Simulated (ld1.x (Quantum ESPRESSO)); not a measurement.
**Tungsten: generating and testing a PAW potential**

Aim: build the potential from the settings below, then test how well it stands in for the atom: other configurations, scattering, ghost states and the plane-wave cutoff that it needs.

Method: ld1.x (Quantum ESPRESSO) 7.5, LDA (PZ), fully relativistic.

## 1. Starting point

The settings as typed:

| Property | Result |
| --- | --- |
| element | tungsten (W, Z = 74) |
| type | PAW |
| frozen core | [Xe] |
| valence charge | 20 |
| reference configuration | 4f14 5d4 6s0 6p0 (charge +2) |
| partial waves | 6s (bound, empty): rcut 2.10, rcutus 2.30 bohr; 6s channel at 1.3 Ry: rcut 2.10, rcutus 2.30 bohr; 6p (bound, empty): rcut 1.85, rcutus 2.30 bohr; 6p channel at 1.35 Ry: rcut 1.85, rcutus 2.30 bohr; 5d (bound): rcut 1.85, rcutus 2.35 bohr; 5d channel at 0.1 Ry: rcut 1.85, rcutus 2.35 bohr; 4f (bound): rcut 0.50, rcutus 0.55 bohr; 4f channel at -2.75 Ry: rcut 0.50, rcutus 0.55 bohr |
| local potential | all-electron potential smoothed inside 1.45 bohr (lloc = -1) |
| core correction | Bessel-smoothed model core inside 0.55 bohr |
| augmentation charge | BESSEL, radius 0.55 bohr |

The outer shells as boxes (Hund's rule for the drawing; the calculation is spin-unpolarised):

```
[Xe] core
4f [↑↓][↑↓][↑↓][↑↓][↑↓][↑↓][↑↓]
5d [↑ ][↑ ][↑ ][↑ ][  ]
6s [  ]
6p [  ][  ][  ]
```

The nodes and maxima of the atom's own shells, from an earlier all-electron run, set the scale for the radii.

All-electron outer shells of the reference configuration (LDA (PZ), scalar-relativistic, ld1.x):

```json
{"shell": "5s", "level (eV)": "-95.50", "outermost node (bohr)": "0.53", "outermost maximum (bohr)": "0.96"}
{"shell": "5p", "level (eV)": "-59.58", "outermost node (bohr)": "0.57", "outermost maximum (bohr)": "1.09"}
{"shell": "4f", "level (eV)": "-49.69", "outermost node (bohr)": "–", "outermost maximum (bohr)": "0.43"}
{"shell": "5d", "level (eV)": "-20.20", "outermost node (bohr)": "0.63", "outermost maximum (bohr)": "1.49"}
{"shell": "6s", "level (eV)": "-19.64", "outermost node (bohr)": "1.27", "outermost maximum (bohr)": "2.48"}
{"shell": "6p", "level (eV)": "-13.17", "outermost node (bohr)": "1.51", "outermost maximum (bohr)": "3.07"}
```

## 2. Generation

W.in

```
 &input
   title='W', zed=74., rel=2, dft='PZ', iswitch=3,
   config='[Xe] 4f14 5d4 6s0 6p0', rel_dist='average',
   nld=7, rlderiv=2.55, eminld=-6.0, emaxld=5.0, deld=0.02
 /
 &inputp
   pseudotype=3, lpaw=.true., tm=.true., lloc=-1, rcloc=1.45,
   nlcc=.true., new_core_ps=.true., rcore=0.55,
   which_augfun='BESSEL', rmatch_augfun=0.55,
   file_pseudopw='W.UPF', file_wfcaegen='ae.wfc', file_wfcncgen='nc.wfc', file_beta='beta', file_chi='chi', file_wfcusgen='us.wfc'
 /
8
6S  1  0   0.00   0.00  2.10  2.30  0.0
6S  1  0   0.00   1.30  2.10  2.30  0.0
6P  2  1   0.00   0.00  1.85  2.30  0.0
6P  2  1   0.00   1.35  1.85  2.30  0.0
5D  3  2   4.00   0.00  1.85  2.35  0.0
5D  3  2   0.00   0.10  1.85  2.35  0.0
4F  4  3  14.00   0.00  0.50  0.55  0.0
4F  4  3   0.00  -2.75  0.50  0.55  0.0
 &test
   configts(1)='4f14 5d4 6s0 6p0'
 /
```

Launch:

```sh
$ ld1.x < W.in > W.out
```

What the program wrote to W.out (without the banner and most projector matrices):

```text
     Program LD1 v.7.5
     --------------------------- All-electron run ----------------------------

     W
     dirac relativistic calculation

     atomic number is 74.00
     dft =PZ   lsd =0 sic =0 latt =0  beta=0.20 tr2=1.0E-14
     Exchange-correlation= PZ
                           (   1   1   0   0   0   0   0)
     mesh =1273 r(mesh) =  99.08072 a.u. xmin = -7.00 dx = 0.01250
     1 Ry =  13.60569312 eV, c = 137.03599908

     n l j   nl                  e(Ry)          e(Ha)          e(eV)
     Spin orbit split results
     1 0 0.5 1S 1( 2.00)     -5097.7115     -2548.8558    -69357.8987
     2 0 0.5 2S 1( 2.00)      -880.3290      -440.1645    -11977.4858
     2 1 0.5 2P 1( 2.00)      -842.1045      -421.0523    -11457.4154
     2 1 1.5 2P 1( 4.00)      -742.7778      -371.3889    -10106.0073
     3 0 0.5 3S 1( 2.00)      -203.6128      -101.8064     -2770.2930
     3 1 0.5 3P 1( 2.00)      -186.5634       -93.2817     -2538.3240
     3 1 1.5 3P 1( 4.00)      -165.0912       -82.5456     -2246.1798
     4 0 0.5 4S 1( 2.00)       -42.8999       -21.4499      -583.6823
     4 1 0.5 4P 1( 2.00)       -35.8329       -17.9165      -487.5318
     4 1 1.5 4P 1( 4.00)       -30.8391       -15.4196      -419.5879
     3 2 1.5 3D 1( 4.00)      -136.3038       -68.1519     -1854.5072
     3 2 2.5 3D 1( 6.00)      -131.6307       -65.8154     -1790.9273
     5 0 0.5 5S 1( 2.00)        -7.0045        -3.5022       -95.3008
     5 1 0.5 5P 1( 2.00)        -4.9043        -2.4521       -66.7257
     5 1 1.5 5P 1( 4.00)        -4.1742        -2.0871       -56.7929
     4 2 1.5 4D 1( 4.00)       -19.2151        -9.6076      -261.4353
     4 2 2.5 4D 1( 6.00)       -18.2950        -9.1475      -248.9162
     4 3 2.5 4F 1( 6.00)        -3.7360        -1.8680       -50.8307
     4 3 3.5 4F 1( 8.00)        -3.5712        -1.7856       -48.5885
     5 2 1.5 5D 1( 1.60)        -1.5213        -0.7606       -20.6979
     5 2 2.5 5D 1( 2.40)        -1.4595        -0.7297       -19.8572
     6 0 0.5 6S 1( 0.00)        -1.4433        -0.7216       -19.6366
     6 1 0.5 6P 1( 0.00)        -1.0292        -0.5146       -14.0025
     6 1 1.5 6P 1( 0.00)        -0.9447        -0.4724       -12.8535
     Averaged results
     1 0     1S 1( 2.00)     -5097.7115     -2548.8558    -69357.8987
     2 0     2S 1( 2.00)      -880.3290      -440.1645    -11977.4858
     2 1     2P 1( 6.00)      -775.8867      -387.9434    -10556.4767
     3 0     3S 1( 2.00)      -203.6128      -101.8064     -2770.2930
     3 1     3P 1( 6.00)      -172.2486       -86.1243     -2343.5612
     4 0     4S 1( 2.00)       -42.8999       -21.4499      -583.6823
     4 1     4P 1( 6.00)       -32.5037       -16.2519      -442.2358
     3 2     3D 1(10.00)      -133.4999       -66.7500     -1816.3592
     5 0     5S 1( 2.00)        -7.0045        -3.5022       -95.3008
     5 1     5P 1( 6.00)        -4.4175        -2.2088       -60.1038
     4 2     4D 1(10.00)       -18.6631        -9.3315      -253.9239
     4 3     4F 1(14.00)        -3.6418        -1.8209       -49.5494
     5 2     5D 1( 4.00)        -1.4842        -0.7421       -20.1935
     6 0     6S 1( 0.00)        -1.4433        -0.7216       -19.6366
     6 1     6P 1( 0.00)        -0.9729        -0.4864       -13.2365

     final scf error:  6.0E-15 reached in  29 iterations

     Etot =  -32311.005003 Ry,  -16155.502501 Ha, -439613.618566 eV

     Ekin =   36402.721906 Ry,   18201.360953 Ha,  495284.263092 eV
     Encl =  -80648.849901 Ry,  -40324.424950 Ha,-1097283.502471 eV
     Eh   =   12565.381558 Ry,    6282.690779 Ha,  170960.725448 eV
     Exc  =    -630.258566 Ry,    -315.129283 Ha,   -8575.104635 eV

     normalization and overlap integrals

     s(1S/1S) =  1.000000  <r> =   0.0184  <r2> =    0.0005  r(max) =   0.0115
     s(2S/2S) =  1.000000  <r> =   0.0770  <r2> =    0.0071  r(max) =   0.0661
     s(2P/2P) =  1.000000  <r> =   0.0637  <r2> =    0.0050  r(max) =   0.0496
     s(2P/2P) =  1.000000  <r> =   0.0716  <r2> =    0.0062  r(max) =   0.0555
     s(3S/3S) =  1.000000  <r> =   0.2007  <r2> =    0.0462  r(max) =   0.1865
     s(3P/3P) =  1.000000  <r> =   0.1907  <r2> =    0.0424  r(max) =   0.1731
     s(3P/3P) =  1.000000  <r> =   0.2054  <r2> =    0.0490  r(max) =   0.1889
     s(4S/4S) =  1.000000  <r> =   0.4497  <r2> =    0.2286  r(max) =   0.4204
     s(4P/4P) =  1.000000  <r> =   0.4547  <r2> =    0.2356  r(max) =   0.4204
     s(4P/4P) =  1.000000  <r> =   0.4882  <r2> =    0.2714  r(max) =   0.4531
     s(3D/3D) =  1.000000  <r> =   0.1797  <r2> =    0.0379  r(max) =   0.1471
     s(3D/3D) =  1.000000  <r> =   0.1843  <r2> =    0.0398  r(max) =   0.1508
     s(5S/5S) =  1.000000  <r> =   1.0672  <r2> =    1.2808  r(max) =   0.9593
     s(5P/5P) =  1.000000  <r> =   1.1754  <r2> =    1.5662  r(max) =   1.0340
     s(5P/5P) =  1.000000  <r> =   1.2795  <r2> =    1.8571  r(max) =   1.1145
     s(4D/4D) =  1.000000  <r> =   0.5049  <r2> =    0.2958  r(max) =   0.4475
     s(4D/4D) =  1.000000  <r> =   0.5164  <r2> =    0.3093  r(max) =   0.4588
     s(4F/4F) =  1.000000  <r> =   0.6027  <r2> =    0.4562  r(max) =   0.4257
     s(4F/4F) =  1.000000  <r> =   0.6124  <r2> =    0.4719  r(max) =   0.4310
     s(5D/5D) =  1.000000  <r> =   1.8442  <r2> =    3.9918  r(max) =   1.4491
     s(5D/5D) =  1.000000  <r> =   1.9022  <r2> =    4.2458  r(max) =   1.5045
     s(6S/6S) =  1.000000  <r> =   2.7694  <r2> =    8.5819  r(max) =   2.4804
     s(6P/6P) =  1.000000  <r> =   3.2857  <r2> =   12.1135  r(max) =   2.9181
     s(6P/6P) =  1.000000  <r> =   3.5185  <r2> =   13.8763  r(max) =   3.1454

     ------------------------ End of All-electron run ------------------------

     --------------------- Generating PAW atomic setup --------------------

      Generating local potential from pseudized AE potential:
      Matching radius rcloc =   1.4500

      Local pseudo, rcloc= 1.449 Estimated cut-off energy=    11.49 Ry

      Computing core charge for nlcc:

       r > 0.55 : true rho core
      Core charge pseudized with two Bessel functions
      Integrated core pseudo-charge :  35.50

     Fully relativistic calculation: |psi|^2

     Wfc 6S LC norm =  0.99993160 SC norm =  0.00006478 missing  0.00000362
     Speed at rcutus      0.768 a.u.,  v/c =  0.005605,  (v/c)^2 =  0.00003142

     Wfc 6P LC norm =  0.99995062 SC norm =  0.00004890 missing  0.00000048
     Speed at rcutus      0.693 a.u.,  v/c =  0.005055,  (v/c)^2 =  0.00002555

     Wfc 6P LC norm =  0.99995559 SC norm =  0.00003868 missing  0.00000573
     Speed at rcutus      0.598 a.u.,  v/c =  0.004366,  (v/c)^2 =  0.00001906

     Wfc 5D LC norm =  0.99985655 SC norm =  0.00014337 missing  0.00000009
     Speed at rcutus      0.586 a.u.,  v/c =  0.004273,  (v/c)^2 =  0.00001826

     Wfc 5D LC norm =  0.99986543 SC norm =  0.00013077 missing  0.00000380
     Speed at rcutus      0.619 a.u.,  v/c =  0.004516,  (v/c)^2 =  0.00002040

     Wfc 4F LC norm =  0.99901720 SC norm =  0.00098280 missing  0.00000000
     Speed at rcutus      8.152 a.u.,  v/c =  0.059490,  (v/c)^2 =  0.00353911

     Wfc 4F LC norm =  0.99903934 SC norm =  0.00096065 missing  0.00000001
     Speed at rcutus      8.153 a.u.,  v/c =  0.059496,  (v/c)^2 =  0.00353979
      Wfc-us  6S rcutus= 2.273  Estimated cut-off energy=     8.22 Ry
      Wfc-us  6S rcutus= 2.273  Estimated cut-off energy=    12.28 Ry
      Wfc-us  6P rcutus= 2.273  Estimated cut-off energy=    13.30 Ry
      Wfc-us  6P rcutus= 2.273  Estimated cut-off energy=    31.94 Ry
      Wfc-us  6P rcutus= 2.273  Estimated cut-off energy=    16.36 Ry
      Wfc-us  6P rcutus= 2.273  Estimated cut-off energy=    15.41 Ry
      Wfc-us  5D rcutus= 2.330  Estimated cut-off energy=    21.53 Ry
      Wfc-us  5D rcutus= 2.330  Estimated cut-off energy=    21.45 Ry
      Wfc-us  5D rcutus= 2.330  Estimated cut-off energy=    36.64 Ry
      Wfc-us  5D rcutus= 2.330  Estimated cut-off energy=    35.72 Ry
      Wfc-us  4F rcutus= 0.547  Estimated cut-off energy=   517.57 Ry
      Wfc-us  4F rcutus= 0.547  Estimated cut-off energy=   517.14 Ry
      Wfc-us  4F rcutus= 0.547  Estimated cut-off energy=   520.55 Ry
      Wfc-us  4F rcutus= 0.547  Estimated cut-off energy=   519.56 Ry

     Required augmentation: BESSEL   radius:    0.550000
     Suggested rho cutoff for augmentation: 504.70 Ry

     Estimated PAW energy = -982.836590 Ryd

     The PAW screened D coefficients
     0.50796     0.68305     0.00000     0.00000     0.00000     0.00000
     0.00000     0.00000     0.00000     0.00000     0.00000     0.00000
     0.00000     0.00000
     0.68305     0.91138     0.00000     0.00000     0.00000     0.00000
     0.00000     0.00000     0.00000     0.00000     0.00000     0.00000
     0.00000     0.00000
     0.00000     0.00000     0.11506     0.00000     0.28288     0.00000
     0.00000     0.00000     0.00000     0.00000     0.00000     0.00000
     0.00000     0.00000
     0.00000     0.00000     0.00000     3.33105     0.00000    -0.32536
     0.00000     0.00000     0.00000     0.00000     0.00000     0.00000
     0.00000     0.00000
     0.00000     0.00000     0.28288     0.00000     0.59825     0.00000
     0.00000     0.00000     0.00000     0.00000     0.00000     0.00000
     0.00000     0.00000
     0.00000     0.00000     0.00000    -0.32536     0.00000     0.42326
     0.00000     0.00000     0.00000     0.00000     0.00000     0.00000
     0.00000     0.00000
     0.00000     0.00000     0.00000     0.00000     0.00000     0.00000
    -0.13366     0.00000     0.39380     0.00000     0.00000     0.00000
     0.00000     0.00000
     0.00000     0.00000     0.00000     0.00000     0.00000     0.00000
     0.00000    -0.04465     0.00000     0.33903     0.00000     0.00000
     0.00000     0.00000
     0.00000     0.00000     0.00000     0.00000     0.00000     0.00000
     0.39380     0.00000     0.41436     0.00000     0.00000     0.00000
     0.00000     0.00000
     0.00000     0.00000     0.00000     0.00000     0.00000     0.00000
     0.00000     0.33903     0.00000     0.37154     0.00000     0.00000
     0.00000     0.00000
     0.00000     0.00000     0.00000     0.00000     0.00000     0.00000
     0.00000     0.00000     0.00000     0.00000   -36.75291     0.00000
   -25.29575     0.00000
     0.00000     0.00000     0.00000     0.00000     0.00000     0.00000
     0.00000     0.00000     0.00000     0.00000     0.00000   -36.02702
     0.00000   -25.12581
     0.00000     0.00000     0.00000     0.00000     0.00000     0.00000
     0.00000     0.00000     0.00000     0.00000   -25.29575     0.00000
   -17.44292     0.00000
     0.00000     0.00000     0.00000     0.00000     0.00000     0.00000
     0.00000     0.00000     0.00000     0.00000     0.00000   -25.12581
     0.00000   -17.54314

     The PAW descreened D coefficients (US)
     0.23253    -0.41729     0.00000     0.00000     0.00000     0.00000
     0.00000     0.00000     0.00000     0.00000     0.00000     0.00000
     0.00000     0.00000
    -0.41729    -1.07296     0.00000     0.00000     0.00000     0.00000
     0.00000     0.00000     0.00000     0.00000     0.00000     0.00000
     0.00000     0.00000
     0.00000     0.00000     1.68543     0.00000     1.48756     0.00000
     0.00000     0.00000     0.00000     0.00000     0.00000     0.00000
     0.00000     0.00000
     0.00000     0.00000     0.00000   -18.08343     0.00000     3.54190
     0.00000     0.00000     0.00000     0.00000     0.00000     0.00000
     0.00000     0.00000
     0.00000     0.00000     1.48756     0.00000     0.86618     0.00000
     0.00000     0.00000     0.00000     0.00000     0.00000     0.00000
     0.00000     0.00000
     0.00000     0.00000     0.00000     3.54190     0.00000     2.55344
     0.00000     0.00000     0.00000     0.00000     0.00000     0.00000
     0.00000     0.00000
     0.00000     0.00000     0.00000     0.00000     0.00000     0.00000
     7.61076     0.00000     0.28075     0.00000     0.00000     0.00000
     0.00000     0.00000
     0.00000     0.00000     0.00000     0.00000     0.00000     0.00000
     0.00000     6.37186     0.00000     1.04677     0.00000     0.00000
     0.00000     0.00000
     0.00000     0.00000     0.00000     0.00000     0.00000     0.00000
     0.28075     0.00000    -5.47957     0.00000     0.00000     0.00000
     0.00000     0.00000
     0.00000     0.00000     0.00000     0.00000     0.00000     0.00000
     0.00000     1.04677     0.00000    -2.95747     0.00000     0.00000
     0.00000     0.00000
     0.00000     0.00000     0.00000     0.00000     0.00000     0.00000
     0.00000     0.00000     0.00000     0.00000   -33.03038     0.00000
   -22.68216     0.00000
     0.00000     0.00000     0.00000     0.00000     0.00000     0.00000
     0.00000     0.00000     0.00000     0.00000     0.00000   -32.46610
     0.00000   -22.60205
     0.00000     0.00000     0.00000     0.00000     0.00000     0.00000
     0.00000     0.00000     0.00000     0.00000   -22.68216     0.00000
   -15.51003     0.00000
     0.00000     0.00000     0.00000     0.00000     0.00000     0.00000
     0.00000     0.00000     0.00000     0.00000     0.00000   -22.60205
     0.00000   -15.74734

     ------------------- End of pseudopotential generation -------------------

     [... the all-electron block is printed once more ...]


     Computing logarithmic derivative in   2.55922

       Warning: n=1, l=0 expected 0 nodes, found 1
       Setting wfc to zero for this iteration
       (This warning will only be printed once per wavefunction)

       Zero norm: self consistency problem; state:  5 (l=  0, j=0.5)

       Warning: n=2, l=1 expected 0 nodes, found 1
       Setting wfc to zero for this iteration
       (This warning will only be printed once per wavefunction)

       Zero norm: self consistency problem; state:  6 (l=  1, j=0.5)
       Zero norm: self consistency problem; state:  7 (l=  1, j=1.5)
     Computing logarithmic derivative in   2.55922
     Computing the partial wave expansion
     R is outside the sphere for l=    0 j= 0.50
     R is outside the sphere for l=    0 j= 0.50
     R is outside the sphere for l=    1 j= 0.50
     R is outside the sphere for l=    1 j= 0.50
     R is outside the sphere for l=    1 j= 1.50
     R is outside the sphere for l=    1 j= 1.50
     R is outside the sphere for l=    2 j= 1.50
     R is outside the sphere for l=    2 j= 1.50
     R is outside the sphere for l=    2 j= 2.50
     R is outside the sphere for l=    2 j= 2.50
     R is outside the sphere for l=    3 j= 2.50
     R is outside the sphere for l=    3 j= 2.50
     R is outside the sphere for l=    3 j= 3.50
     R is outside the sphere for l=    3 j= 3.50

     ---------------------- Testing the pseudopotential ----------------------

     W
     dirac relativistic calculation

     atomic number is 74.00   valence charge is 20.00
     dft = SLA  PZ   NOGX NOGC   lsd =0 sic =0 latt =0  beta=0.20 tr2=1.0E-14
     mesh =1273 r(mesh) =  99.08072 xmin = -7.00 dx = 0.01250

     n l  j  nl             e AE (Ry)       e PS (Ry)    De AE-PS (Ry)
     4 3 2.5 4F   1( 6.00)       -3.73599       -3.73600        0.00001
     4 3 3.5 4F   1( 8.00)       -3.57119       -3.57121        0.00002
     3 2 1.5 5D   1( 1.60)       -1.52127       -1.52127        0.00000
     3 2 2.5 5D   1( 2.40)       -1.45948       -1.45948        0.00001
     1 0 0.5 6S   1( 0.00)       -1.44326       -1.44326        0.00000
     2 1 0.5 6P   1( 0.00)       -1.02917       -1.02917        0.00000
     2 1 1.5 6P   1( 0.00)       -0.94471       -0.94471        0.00000

     eps = 3.2E-15  iter =  6

     Etot =  -32311.005003 Ry,  -16155.502501 Ha, -439613.618566 eV
     Etotps =  -982.836633 Ry,    -491.418317 Ha,  -13372.173623 eV

     Ekin =    1067.267336 Ry,     533.633668 Ha,   14520.911861 eV
     Encl =   -1795.642672 Ry,    -897.821336 Ha,  -24430.963160 eV
     Ehrt =     375.797250 Ry,     187.898625 Ha,    5112.982055 eV
     Ecxc =    -630.258547 Ry,    -315.129273 Ha,   -8575.104379 eV
     (Ecc =    -141.783593 Ry,     -70.891796 Ha,   -1929.064053 eV)

     ---------------------- End of pseudopotential test ----------------------
```

Wall time 8 s (1 thread, shared host). This counts the later configuration tests of the new file too.

[end of part 1 of 2]
